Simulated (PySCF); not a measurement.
# LiTe⁻ at other levels of theory, part 2 of 2

PySCF 2.14.0; each run moves one setting of the base script, with the edits that it forces. Earlier steps stand in the parts before.

**4. Pw91**

Run 2 changes functional: wb97 → pw91.

input.py reads:

```python
from pyscf import gto, dft

mol = gto.M(
    atom='Li 0 0 0; Te 0 0 2.516',
    basis='x2c-svpall',
    charge=-1,
    spin=0,
    symmetry=True,
    verbose=4,
)
mf = dft.RKS(mol, xc='pw91')
mf = mf.sfx2c1e()
mf.kernel()
mf.analyze()
print('orbital energies (hartree):', mf.mo_energy[..., max(0, mol.nelec[1]-3):mol.nelec[0]+3].round(4))
```

Started as:

```console
$ python input.py
```

The log of the run:

```text
[... 46 set-up lines left out, the same as in an earlier log ...]
XC functionals = pw91
    J. P. Perdew. In P. Ziesche and H. Eschrig, editors, Proceedings of the 75. WE-Heraeus-Seminar and 21st Annual International Symposium on Electronic Structure of Solids, 11. Berlin, 1991. Akademie Verlag.
    J. P. Perdew, J. A. Chevary, S. H. Vosko, K. A. Jackson, M. R. Pederson, D. J. Singh, and C. Fiolhais.,  Phys. Rev. B 46, 6671 (1992)
    J. P. Perdew, J. A. Chevary, S. H. Vosko, K. A. Jackson, M. R. Pederson, D. J. Singh, and C. Fiolhais.,  Phys. Rev. B 48, 4978 (1993)
    J. P. Perdew. In P. Ziesche and H. Eschrig, editors, Proceedings of the 75. WE-Heraeus-Seminar and 21st Annual International Symposium on Electronic Structure of Solids, 11. Berlin, 1991. Akademie Verlag.
    J. P. Perdew, J. A. Chevary, S. H. Vosko, K. A. Jackson, M. R. Pederson, D. J. Singh, and C. Fiolhais.,  Phys. Rev. B 46, 6671 (1992)
    J. P. Perdew, J. A. Chevary, S. H. Vosko, K. A. Jackson, M. R. Pederson, D. J. Singh, and C. Fiolhais.,  Phys. Rev. B 48, 4978 (1993)
[... 18 set-up lines left out, the same as in an earlier log ...]
init E= -6801.06546681374
HOMO (E1y) = -0.251999311291101  LUMO (A1) = -0.0879462349688827  gap/eV = 4.46411
cycle= 1 E= -6801.07942742659  delta_E= -0.014  |g|= 0.514  |ddm|= 1.58
HOMO (E1y) = 0.148522607083972  LUMO (A1) = 0.157972045643527  gap/eV = 0.25713
cycle= 2 E= -6798.35927722755  delta_E= 2.72  |g|= 1.72  |ddm|= 4.29
HOMO (E1y) = 0.0744755611154573  LUMO (A1) = 0.113471074682459  gap/eV = 1.06112
cycle= 3 E= -6801.20039484822  delta_E= -2.84  |g|= 0.181  |ddm|=  3.7
HOMO (E1y) = 0.0854012957587801  LUMO (E1y) = 0.0854012957587801  gap/eV = 0.00000

WARN: E1x HOMO 0.0854012957587801 > system LUMO 0.0854012957587801

WARN: E1y LUMO 0.0854012957587801 < system HOMO 0.0854012957587801

cycle= 4 E= -6800.81694870088  delta_E= 0.383  |g|= 0.578  |ddm|= 2.81
HOMO (E1y) = 0.053868854821609  LUMO (A1) = 0.0768654030031881  gap/eV = 0.62577
cycle= 5 E= -6801.22365307511  delta_E= -0.407  |g|= 0.0774  |ddm|= 2.66
HOMO (E1y) = 0.0738636269521522  LUMO (A1) = 0.0762081786423171  gap/eV = 0.06380
cycle= 6 E= -6801.22388282395  delta_E= -0.00023  |g|= 0.0737  |ddm|= 0.493
HOMO (E1y) = 0.0651461211601403  LUMO (A1) = 0.0713745582513592  gap/eV = 0.16948
cycle= 7 E= -6801.22819183645  delta_E= -0.00431  |g|= 0.00952  |ddm|= 0.226
HOMO (E1y) = 0.0646004662475651  LUMO (A1) = 0.0697954496514613  gap/eV = 0.14136
cycle= 8 E= -6801.22810457779  delta_E= 8.73e-05  |g|= 0.0139  |ddm|= 0.0565
HOMO (E1y) = 0.0636240048301576  LUMO (A1) = 0.0691261475010805  gap/eV = 0.14972
cycle= 9 E= -6801.22821730873  delta_E= -0.000113  |g|= 0.00679  |ddm|= 0.0213
HOMO (E1y) = 0.0630130923771662  LUMO (A1) = 0.0690298615207211  gap/eV = 0.16372
cycle= 10 E= -6801.228252486  delta_E= -3.52e-05  |g|= 6.3e-05  |ddm|= 0.0187
HOMO (E1y) = 0.0630286588294177  LUMO (A1) = 0.0690458348182006  gap/eV = 0.16374
cycle= 11 E= -6801.2282524889  delta_E= -2.9e-09  |g|= 2.23e-05  |ddm|= 0.000427
HOMO (E1y) = 0.0630310677517573  LUMO (A1) = 0.0690501527194097  gap/eV = 0.16379
cycle= 12 E= -6801.22825248911  delta_E= -2.14e-10  |g|= 1.61e-05  |ddm|= 9.24e-05
HOMO (E1y) = 0.0630303614381302  LUMO (A1) = 0.0690498876186092  gap/eV = 0.16380
Extra cycle  E= -6801.22825248909  delta_E= 2.18e-11  |g|= 1.65e-05  |ddm|= 2.12e-05
converged SCF energy = -6801.22825248909
**** SCF Summaries ****
Total Energy =                       -6801.228252489090664
Nuclear Repulsion Energy =              32.810669675484903
One-electron Energy =                -9408.881313741925624
Two-electron Energy =                 2574.842391577350099
Two-electron Coulomb Energy =         2755.008376987270822
DFT Exchange-Correlation Energy =     -180.165985409920779
HOMO-LUMO gap [eV] =                     0.163799650554509
Wave-function symmetry id = 0
occupancy for each irrep:     A1  E1x  E1y  E2x  E2y
                              12    6    6    2    2
**** MO energy ****
MO #1 (A1 #1), energy= -1159.92488263657 occ= 2
MO #2 (A1 #2), energy= -177.690786230829 occ= 2
MO #3 (A1 #3), energy= -159.673817427359 occ= 2
MO #4 (E1x #1), energy= -159.673078287655 occ= 2
MO #5 (E1y #1), energy= -159.673078287655 occ= 2
MO #6 (A1 #4), energy= -35.1774838300383 occ= 2
MO #7 (A1 #5), energy= -29.301424162626 occ= 2
MO #8 (E1x #2), energy= -29.2993520488863 occ= 2
MO #9 (E1y #2), energy= -29.2993520488863 occ= 2
MO #10 (A1 #6), energy= -20.3412808181881 occ= 2
MO #11 (E1x #3), energy= -20.3407953601221 occ= 2
MO #12 (E1y #3), energy= -20.3407953601221 occ= 2
MO #13 (E2x #1), energy= -20.3394693447576 occ= 2
MO #14 (E2y #1), energy= -20.3394693447576 occ= 2
MO #15 (A1 #7), energy= -5.74815781958305 occ= 2
MO #16 (A1 #8), energy= -3.92136380335273 occ= 2
MO #17 (E1x #4), energy= -3.91507843216163 occ= 2
MO #18 (E1y #4), energy= -3.91507843216163 occ= 2
MO #19 (A1 #9), energy= -1.67304419178596 occ= 2
MO #20 (A1 #10), energy= -1.23536018231346 occ= 2
MO #21 (E1x #5), energy= -1.23301886740184 occ= 2
MO #22 (E1y #5), energy= -1.23301886740184 occ= 2
MO #23 (E2x #2), energy= -1.22757355663778 occ= 2
MO #24 (E2y #2), energy= -1.22757355663778 occ= 2
MO #25 (A1 #11), energy= -0.253147587756133 occ= 2
MO #26 (A1 #12), energy= 0.0317811533144436 occ= 2
MO #27 (E1x #6), energy= 0.0630303614381302 occ= 2
MO #28 (E1y #6), energy= 0.0630303614381302 occ= 2
MO #29 (A1 #13), energy= 0.0690498876186092 occ= 0
MO #30 (A1 #14), energy= 0.156867460175874 occ= 0
MO #31 (E1x #7), energy= 0.175478517793039 occ= 0
MO #32 (E1y #7), energy= 0.175478517793039 occ= 0
MO #33 (A1 #15), energy= 0.27786551728212 occ= 0
MO #34 (A1 #16), energy= 0.458154145092695 occ= 0
MO #35 (A1 #17), energy= 0.520722020631773 occ= 0
MO #36 (E2x #3), energy= 0.573550380027408 occ= 0
MO #37 (E2y #3), energy= 0.573550380027408 occ= 0
MO #38 (E1x #8), energy= 0.580489454441657 occ= 0
MO #39 (E1y #8), energy= 0.580489454441657 occ= 0
MO #40 (E1x #9), energy= 0.678627715068557 occ= 0
MO #41 (E1y #9), energy= 0.678627715068557 occ= 0
MO #42 (E1x #10), energy= 0.726693408373817 occ= 0
MO #43 (E1y #10), energy= 0.726693408373817 occ= 0
MO #44 (A1 #18), energy= 0.751790068084427 occ= 0
MO #45 (A1 #19), energy= 0.909647796355749 occ= 0
 ** Mulliken pop on meta-lowdin orthogonal AOs  **
 ** Mulliken pop  **
pop of  0 Li 1s           1.99921
pop of  0 Li 2s           0.62254
pop of  0 Li 3s           0.00109
pop of  0 Li 2px          0.09655
pop of  0 Li 2py          0.09655
pop of  0 Li 2pz          0.00082
pop of  0 Li 3px          0.00718
pop of  0 Li 3py          0.00718
pop of  0 Li 3pz          0.00484
pop of  1 Te 1s           2.00000
pop of  1 Te 2s           2.00000
pop of  1 Te 3s           1.99999
pop of  1 Te 4s           2.00000
pop of  1 Te 5s           1.94614
pop of  1 Te 6s           0.00479
pop of  1 Te 2px          2.00000
pop of  1 Te 2py          2.00000
pop of  1 Te 2pz          2.00000
pop of  1 Te 3px          1.99999
pop of  1 Te 3py          1.99999
pop of  1 Te 3pz          1.99999
pop of  1 Te 4px          1.99999
pop of  1 Te 4py          1.99999
pop of  1 Te 4pz          1.99999
pop of  1 Te 5px          1.88913
pop of  1 Te 5py          1.88913
pop of  1 Te 5pz          1.41847
pop of  1 Te 6px          0.00535
pop of  1 Te 6py          0.00535
pop of  1 Te 6pz          0.00011
pop of  1 Te 3dxy         2.00000
pop of  1 Te 3dyz         2.00000
pop of  1 Te 3dz^2        1.99999
pop of  1 Te 3dxz         2.00000
pop of  1 Te 3dx2-y2      2.00000
pop of  1 Te 4dxy         1.99997
pop of  1 Te 4dyz         1.99995
pop of  1 Te 4dz^2        1.99990
pop of  1 Te 4dxz         1.99995
pop of  1 Te 4dx2-y2      1.99997
pop of  1 Te 5dxy         0.00003
pop of  1 Te 5dyz         0.00185
pop of  1 Te 5dz^2        0.00213
pop of  1 Te 5dxz         0.00185
pop of  1 Te 5dx2-y2      0.00003
 ** Mulliken atomic charges  **
charge of    0Li =      0.16403
charge of    1Te =     -1.16403
Dipole moment(X, Y, Z, Debye):  0.00000,  0.00000, -12.11259
orbital energies (hartree): [0.0318 0.063  0.063  0.069  0.1569 0.1755]
```

It took 2.5 s on 1 thread, shared host.

This run: E(SCF) = -6801.228252 Eh, 12 cycles.

**5. MP2 (RHF)**

Run 3 changes step after the SCF: analyze → mp2; SCF type: RKS → RHF; functional: wb97 → none (Hartree–Fock); frozen orbitals: none → 18.

input.py reads:

```python
from pyscf import gto, scf, mp

mol = gto.M(
    atom='Li 0 0 0; Te 0 0 2.516',
    basis='x2c-svpall',
    charge=-1,
    spin=0,
    symmetry=True,
    verbose=4,
)
mf = scf.RHF(mol)
mf = mf.sfx2c1e()
mf.kernel()
mp.MP2(mf, frozen=18).kernel()
mf.dip_moment()
print('orbital energies (hartree):', mf.mo_energy[..., max(0, mol.nelec[1]-3):mol.nelec[0]+3].round(4))
```

Started as:

```console
$ python input.py
```

The log of the run, cut to the lines that bear on the results:

```text
[lines on the frontier levels of each cycle are left out]
[... 30 set-up lines left out, the same as in an earlier log ...]
******** <class 'pyscf.x2c.sfx2c1e.sfX2C1eSymAdaptedRHF'> ********
method = sfX2C1eSymAdaptedRHF
[... 20 set-up lines left out, the same as in an earlier log ...]
init E= -6797.46943124287
cycle= 1 E= -6797.68388696786  delta_E= -0.214  |g|= 0.368  |ddm|= 1.28
cycle= 2 E= -6797.74033412009  delta_E= -0.0564  |g|= 0.229  |ddm|=  1.5
cycle= 3 E= -6797.75725575744  delta_E= -0.0169  |g|= 0.0141  |ddm|= 0.46
cycle= 4 E= -6797.75737693179  delta_E= -0.000121  |g|= 0.00531  |ddm|= 0.0462
cycle= 5 E= -6797.75739595439  delta_E= -1.9e-05  |g|= 0.00133  |ddm|= 0.0225
cycle= 6 E= -6797.75739925402  delta_E= -3.3e-06  |g|= 0.000437  |ddm|= 0.0122
cycle= 7 E= -6797.75739979342  delta_E= -5.39e-07  |g|= 0.000123  |ddm|= 0.00599
cycle= 8 E= -6797.75739983916  delta_E= -4.57e-08  |g|= 5.31e-05  |ddm|= 0.00113
cycle= 9 E= -6797.75739984951  delta_E= -1.03e-08  |g|= 1.88e-05  |ddm|= 0.00042
cycle= 10 E= -6797.75739985156  delta_E= -2.05e-09  |g|= 2.58e-06  |ddm|= 0.000317
cycle= 11 E= -6797.75739985158  delta_E= -2.55e-11  |g|= 7.22e-07  |ddm|= 3.79e-05
Extra cycle  E= -6797.75739985158  delta_E= 4.55e-12  |g|= 3.09e-07  |ddm|= 4.76e-06
converged SCF energy = -6797.75739985158

******** <class 'pyscf.mp.mp2.RMP2'> ********
nocc = 10, nmo = 27
frozen orbitals 18
E(RMP2) = -6797.88646224735  E_corr = -0.129062395775758
E(SCS-RMP2) = -6797.87889172529  E_corr = -0.121491873707613
E_corr(same-spin) = -0.0385188475653425
E_corr(oppo-spin) = -0.090543548210416
Dipole moment(X, Y, Z, Debye):  0.00000,  0.00000, -14.92106
orbital energies (hartree): [-0.0505 -0.0276 -0.0276  0.1393  0.2435  0.2912]
```

Wall time 1.2 s (1 thread, shared host).

Outcome: E(SCF) = -6797.757400 Eh, 11 cycles, E(MP2) − E(SCF) = -0.12906 Eh.

**6. B3lyp5**

Run 4 changes functional: wb97 → b3lyp5.

input.py reads:

```python
from pyscf import gto, dft

mol = gto.M(
    atom='Li 0 0 0; Te 0 0 2.516',
    basis='x2c-svpall',
    charge=-1,
    spin=0,
    symmetry=True,
    verbose=4,
)
mf = dft.RKS(mol, xc='b3lyp5')
mf = mf.sfx2c1e()
mf.kernel()
mf.analyze()
print('orbital energies (hartree):', mf.mo_energy[..., max(0, mol.nelec[1]-3):mol.nelec[0]+3].round(4))
```

Started as:

```console
$ python input.py
```

The log of the run:

```text
[... 46 set-up lines left out, the same as in an earlier log ...]
XC functionals = b3lyp5
    P. A. M. Dirac.,  Math. Proc. Cambridge Philos. Soc. 26, 376 (1930)
    F. Bloch.,  Z. Phys. 57, 545 (1929)
    A. D. Becke.,  Phys. Rev. A 38, 3098 (1988)
    C. Lee, W. Yang, and R. G. Parr.,  Phys. Rev. B 37, 785 (1988)
    B. Miehlich, A. Savin, H. Stoll, and H. Preuss.,  Chem. Phys. Lett. 157, 200 (1989)
    S. H. Vosko, L. Wilk, and M. Nusair.,  Can. J. Phys. 58, 1200 (1980)
[... 18 set-up lines left out, the same as in an earlier log ...]
init E= -6800.38456151917
HOMO (E1y) = -0.255807064609623  LUMO (A1) = -0.0789256956481803  gap/eV = 4.81319
cycle= 1 E= -6800.44045318936  delta_E= -0.0559  |g|= 0.48  |ddm|= 1.49
HOMO (E1y) = 0.148470950182944  LUMO (E1y) = 0.148470950182944  gap/eV = 0.00000

WARN: E1x HOMO 0.148470950182944 > system LUMO 0.148470950182944

WARN: E1y LUMO 0.148470950182944 < system HOMO 0.148470950182944

cycle= 2 E= -6799.14089834949  delta_E=  1.3  |g|= 1.38  |ddm|= 7.32
HOMO (E1y) = 0.0441979103600121  LUMO (A1) = 0.100451344085707  gap/eV = 1.53073
cycle= 3 E= -6800.5543803811  delta_E= -1.41  |g|= 0.113  |ddm|= 6.93
HOMO (E1y) = 0.0657956488933854  LUMO (A1) = 0.0854236582375442  gap/eV = 0.53411
cycle= 4 E= -6800.55263718502  delta_E= 0.00174  |g|= 0.168  |ddm|= 0.757
HOMO (E1y) = 0.0590362850054975  LUMO (A1) = 0.0892899257477471  gap/eV = 0.82324
cycle= 5 E= -6800.56791443936  delta_E= -0.0153  |g|= 0.0506  |ddm|= 0.276
HOMO (E1y) = 0.0491298061829272  LUMO (A1) = 0.0869874260031146  gap/eV = 1.03016
cycle= 6 E= -6800.56943795063  delta_E= -0.00152  |g|= 0.0101  |ddm|= 0.103
HOMO (E1y) = 0.0471874379212318  LUMO (A1) = 0.0861253307161288  gap/eV = 1.05955
cycle= 7 E= -6800.56949131412  delta_E= -5.34e-05  |g|= 0.00141  |ddm|= 0.0256
HOMO (E1y) = 0.0468184774978184  LUMO (A1) = 0.0859945728353407  gap/eV = 1.06604
cycle= 8 E= -6800.56949256208  delta_E= -1.25e-06  |g|= 7.78e-05  |ddm|= 0.00414
HOMO (E1y) = 0.0467945097801226  LUMO (A1) = 0.0859833171527282  gap/eV = 1.06638
cycle= 9 E= -6800.56949256699  delta_E= -4.91e-09  |g|= 1.65e-05  |ddm|= 0.000414
HOMO (E1y) = 0.04679701051969  LUMO (A1) = 0.0859839778375358  gap/eV = 1.06633
cycle= 10 E= -6800.56949256709  delta_E= -9.46e-11  |g|= 1.28e-05  |ddm|= 4.03e-05
HOMO (E1y) = 0.0467968457404004  LUMO (A1) = 0.0859838772825419  gap/eV = 1.06633
Extra cycle  E= -6800.56949256709  delta_E= 9.09e-13  |g|= 1.21e-05  |ddm|= 9.28e-06
converged SCF energy = -6800.56949256709
**** SCF Summaries ****
Total Energy =                       -6800.569492567086854
Nuclear Repulsion Energy =              32.810669675484903
One-electron Energy =                -9409.207692625550408
Two-electron Energy =                 2575.827530382978694
Two-electron Coulomb Energy =         2755.344182311220266
DFT Exchange-Correlation Energy =     -179.516651928241629
HOMO-LUMO gap [eV] =                     1.066333442271126
Wave-function symmetry id = 0
occupancy for each irrep:     A1  E1x  E1y  E2x  E2y
                              12    6    6    2    2
**** MO energy ****
MO #1 (A1 #1), energy= -1162.7742668014 occ= 2
MO #2 (A1 #2), energy= -178.835015856113 occ= 2
MO #3 (A1 #3), energy= -160.65171116941 occ= 2
MO #4 (E1x #1), energy= -160.651089628698 occ= 2
MO #5 (E1y #1), energy= -160.651089628698 occ= 2
MO #6 (A1 #4), energy= -35.6995198526877 occ= 2
MO #7 (A1 #5), energy= -29.7397911253032 occ= 2
MO #8 (E1x #2), energy= -29.7378803323084 occ= 2
MO #9 (E1y #2), energy= -29.7378803323084 occ= 2
MO #10 (A1 #6), energy= -20.6573247354803 occ= 2
MO #11 (E1x #3), energy= -20.6568627741681 occ= 2
MO #12 (E1y #3), energy= -20.6568627741681 occ= 2
MO #13 (E2x #1), energy= -20.6555625438902 occ= 2
MO #14 (E2y #1), energy= -20.6555625438902 occ= 2
MO #15 (A1 #7), energy= -5.95272363315799 occ= 2
MO #16 (A1 #8), energy= -4.08121600734119 occ= 2
MO #17 (E1x #4), energy= -4.07531117753069 occ= 2
MO #18 (E1y #4), energy= -4.07531117753069 occ= 2
MO #19 (A1 #9), energy= -1.79998601449664 occ= 2
MO #20 (A1 #10), energy= -1.31232907522148 occ= 2
MO #21 (E1x #5), energy= -1.31002592697191 occ= 2
MO #22 (E1y #5), energy= -1.31002592697191 occ= 2
MO #23 (E2x #2), energy= -1.30467784514485 occ= 2
MO #24 (E2y #2), energy= -1.30467784514485 occ= 2
MO #25 (A1 #11), energy= -0.292705529839626 occ= 2
MO #26 (A1 #12), energy= 0.0178673656777447 occ= 2
MO #27 (E1x #6), energy= 0.0467968457404004 occ= 2
MO #28 (E1y #6), energy= 0.0467968457404004 occ= 2
MO #29 (A1 #13), energy= 0.0859838772825419 occ= 0
MO #30 (A1 #14), energy= 0.175004312746784 occ= 0
MO #31 (E1x #7), energy= 0.199550117537707 occ= 0
MO #32 (E1y #7), energy= 0.199550117537707 occ= 0
MO #33 (A1 #15), energy= 0.308313223694905 occ= 0
MO #34 (A1 #16), energy= 0.498202689130692 occ= 0
MO #35 (A1 #17), energy= 0.563254536526366 occ= 0
MO #36 (E2x #3), energy= 0.622919501254418 occ= 0
MO #37 (E2y #3), energy= 0.622919501254418 occ= 0
MO #38 (E1x #8), energy= 0.629473476780772 occ= 0
MO #39 (E1y #8), energy= 0.629473476780772 occ= 0
MO #40 (E1x #9), energy= 0.712611260537435 occ= 0
MO #41 (E1y #9), energy= 0.712611260537435 occ= 0
MO #42 (E1x #10), energy= 0.777377919035216 occ= 0
MO #43 (E1y #10), energy= 0.777377919035216 occ= 0
MO #44 (A1 #18), energy= 0.799421547549318 occ= 0
MO #45 (A1 #19), energy= 0.960674551574921 occ= 0
 ** Mulliken pop on meta-lowdin orthogonal AOs  **
 ** Mulliken pop  **
pop of  0 Li 1s           1.99932
pop of  0 Li 2s           0.60453
pop of  0 Li 3s           0.00051
pop of  0 Li 2px          0.08998
pop of  0 Li 2py          0.08998
pop of  0 Li 2pz          0.00084
pop of  0 Li 3px          0.00685
pop of  0 Li 3py          0.00685
pop of  0 Li 3pz          0.00509
pop of  1 Te 1s           2.00000
pop of  1 Te 2s           2.00000
pop of  1 Te 3s           2.00000
pop of  1 Te 4s           2.00000
pop of  1 Te 5s           1.94043
pop of  1 Te 6s           0.00435
pop of  1 Te 2px          2.00000
pop of  1 Te 2py          2.00000
pop of  1 Te 2pz          2.00000
pop of  1 Te 3px          1.99999
pop of  1 Te 3py          1.99999
pop of  1 Te 3pz          1.99999
pop of  1 Te 4px          1.99999
pop of  1 Te 4py          1.99999
pop of  1 Te 4pz          1.99999
pop of  1 Te 5px          1.89581
pop of  1 Te 5py          1.89581
pop of  1 Te 5pz          1.44249
pop of  1 Te 6px          0.00541
pop of  1 Te 6py          0.00541
pop of  1 Te 6pz          0.00022
pop of  1 Te 3dxy         2.00000
pop of  1 Te 3dyz         2.00000
pop of  1 Te 3dz^2        1.99999
pop of  1 Te 3dxz         2.00000
pop of  1 Te 3dx2-y2      2.00000
pop of  1 Te 4dxy         1.99998
pop of  1 Te 4dyz         1.99996
pop of  1 Te 4dz^2        1.99992
pop of  1 Te 4dxz         1.99996
pop of  1 Te 4dx2-y2      1.99998
pop of  1 Te 5dxy         0.00002
pop of  1 Te 5dyz         0.00201
pop of  1 Te 5dz^2        0.00233
pop of  1 Te 5dxz         0.00201
pop of  1 Te 5dx2-y2      0.00002
 ** Mulliken atomic charges  **
charge of    0Li =      0.19605
charge of    1Te =     -1.19605
Dipole moment(X, Y, Z, Debye):  0.00000,  0.00000, -12.66598
orbital energies (hartree): [0.0179 0.0468 0.0468 0.086  0.175  0.1996]
```

Wall time 2.4 s (1 thread, shared host).

Outcome: E(SCF) = -6800.569493 Eh, 10 cycles.

**7. All runs together**

The summary covers parts 1 to 2.

```tsv
run	E(SCF) (hartree)	from base (eV)	cycles	gap (eV)	after the SCF
base	-6801.313553	0	11	4.59	n/a
m06	-6800.818426	not comparable	11	1.01	n/a
pw91	-6801.228252	not comparable	12	0.16	n/a
MP2 (RHF)	-6797.757400	not comparable	11	4.54	MP2 correlation -3.512 eV, core frozen
b3lyp5	-6800.569493	not comparable	10	1.07	n/a
```

Wall time on 1 thread, shared host, start-up included: base 5.9 s; m06 3.2 s; pw91 2.5 s; MP2 (RHF) 1.2 s; b3lyp5 2.4 s.

The gap between the frontier levels is 0.2 eV with pw91 (0 % exact exchange) and 1.0 eV with m06 (27 %): exact exchange opens it. A lower total energy from another functional means nothing by itself.
